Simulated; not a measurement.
**CH8OSi3: single point in a Gaussian basis**

Program: the Python package of the program. Level of theory: B3LYP/def2-SVPD. These are calculated values, not measurements.

### 1 Starting point

Bond lengths: O1–C2 1.187 Å, C2–Si3 1.824 Å, Si3–Si4 2.310 Å, Si3–Si5 2.277 Å, C2–H6 1.116 Å, Si3–H7 1.538 Å, Si4–H8 1.484 Å, Si4–H9 1.441 Å, Si4–H10 1.559 Å, Si5–H11 1.453 Å, Si5–H12 1.487 Å, Si5–H13 1.428 Å. Angles (14 of 21 angles, heavy atoms first): O1–C2–Si3 116.0°, C2–Si3–Si4 110.7°, C2–Si3–Si5 110.6°, Si4–Si3–Si5 107.4°, O1–C2–H6 126.1°, Si3–C2–H6 117.9°, C2–Si3–H7 111.6°, Si4–Si3–H7 106.3°, Si5–Si3–H7 110.1°, Si3–Si4–H8 110.6°, Si3–Si4–H9 113.6°, Si3–Si4–H10 109.5°, Si3–Si5–H11 110.2°, Si3–Si5–H12 110.8°.

ch8osi3.xyz, read by the script:

```xyz
13

O    -2.03460    1.39520   -0.30630
C    -1.00290    1.57450   -0.86620
Si    0.33150    0.39140   -0.48310
Si    0.85550    0.45380    1.76590
Si   -0.31670   -1.73550   -0.97240
H    -0.78300    2.39300   -1.59150
H     1.62610    0.73600   -1.23830
H     1.21110    1.83320    2.18120
H     1.92400   -0.44100    2.13370
H    -0.38330    0.00760    2.60150
H    -0.68810   -1.83610   -2.37320
H    -1.46150   -2.14750   -0.11720
H     0.74240   -2.65920   -0.71910
```

### 2 The script

energy_ch8osi3.py reads:

```python
"""Electronic structure of the CH8OSi3 molecule."""

from pathlib import Path

import dft as az

config = {
    "basis": "def2-SVPD",
    "xc": "b3lyp",
}


def main() -> None:
    ch8osi3 = az.Crystal.molecule_from_extxyz("ch8osi3.xyz")

    model = (
        ch8osi3.calculation()
        .basis(gaussian=config["basis"])
        .functional(config["xc"])
        .orbitals()
    )
    res = model.run(runs_dir="out")
    rep = res.report

    print(f"E = {rep['free_energy_ev']:.6f} eV = {rep['free_energy_ev'] / 27.211386246:.7f} Ha")
    print("converged:", rep["converged"], " doubts:", rep["published_state_doubts"] or "none")

    lines = Path(rep["orbitals_path"]).read_text().splitlines()
    field_of = lambda key: [line.split("=")[1].strip() for line in lines if line.startswith(key)]
    orbitals = [(27.211386 * float(e), s, float(n)) for e, s, n in zip(field_of("Ene="), field_of("Spin="), field_of("Occup="))]
    homo = max(e for e, _, n in orbitals if n > 0.5)
    lumo = min(e for e, _, n in orbitals if n < 0.5)
    print(f"HOMO {homo:.3f} eV, LUMO {lumo:.3f} eV, gap {lumo - homo:.3f} eV")


if __name__ == "__main__":
    main()
```

### 3 The calls as engine input

The engine receives this input:

```yaml
crystal:
  periodic: [false, false, false]
  atoms:
    - { symbol: O, position_ang: [-2.0346, 1.3952, -0.3063] }
    - { symbol: C, position_ang: [-1.0029, 1.5745, -0.8662] }
    - { symbol: Si, position_ang: [0.3315, 0.3914, -0.4831] }
    - { symbol: Si, position_ang: [0.8555, 0.4538, 1.7659] }
    - { symbol: Si, position_ang: [-0.3167, -1.7355, -0.9724] }
    - { symbol: H, position_ang: [-0.783, 2.393, -1.5915] }
    - { symbol: H, position_ang: [1.6261, 0.736, -1.2383] }
    - { symbol: H, position_ang: [1.2111, 1.8332, 2.1812] }
    - { symbol: H, position_ang: [1.924, -0.441, 2.1337] }
    - { symbol: H, position_ang: [-0.3833, 0.0076, 2.6015] }
    - { symbol: H, position_ang: [-0.6881, -1.8361, -2.3732] }
    - { symbol: H, position_ang: [-1.4615, -2.1475, -0.1172] }
    - { symbol: H, position_ang: [0.7424, -2.6592, -0.7191] }
basis:
  gaussian:
    orbitals: def2-SVPD
hamiltonian:
  xc: b3lyp
output:
  orbitals: {}
```

### 4 The run

Command:

```sh
python energy_ch8osi3.py
```

**Question.** How long does this script take on 1 thread of Arm Neoverse V1, shared host, and how much memory does it need?

About 12 s, with a peak of 0.57 GiB.
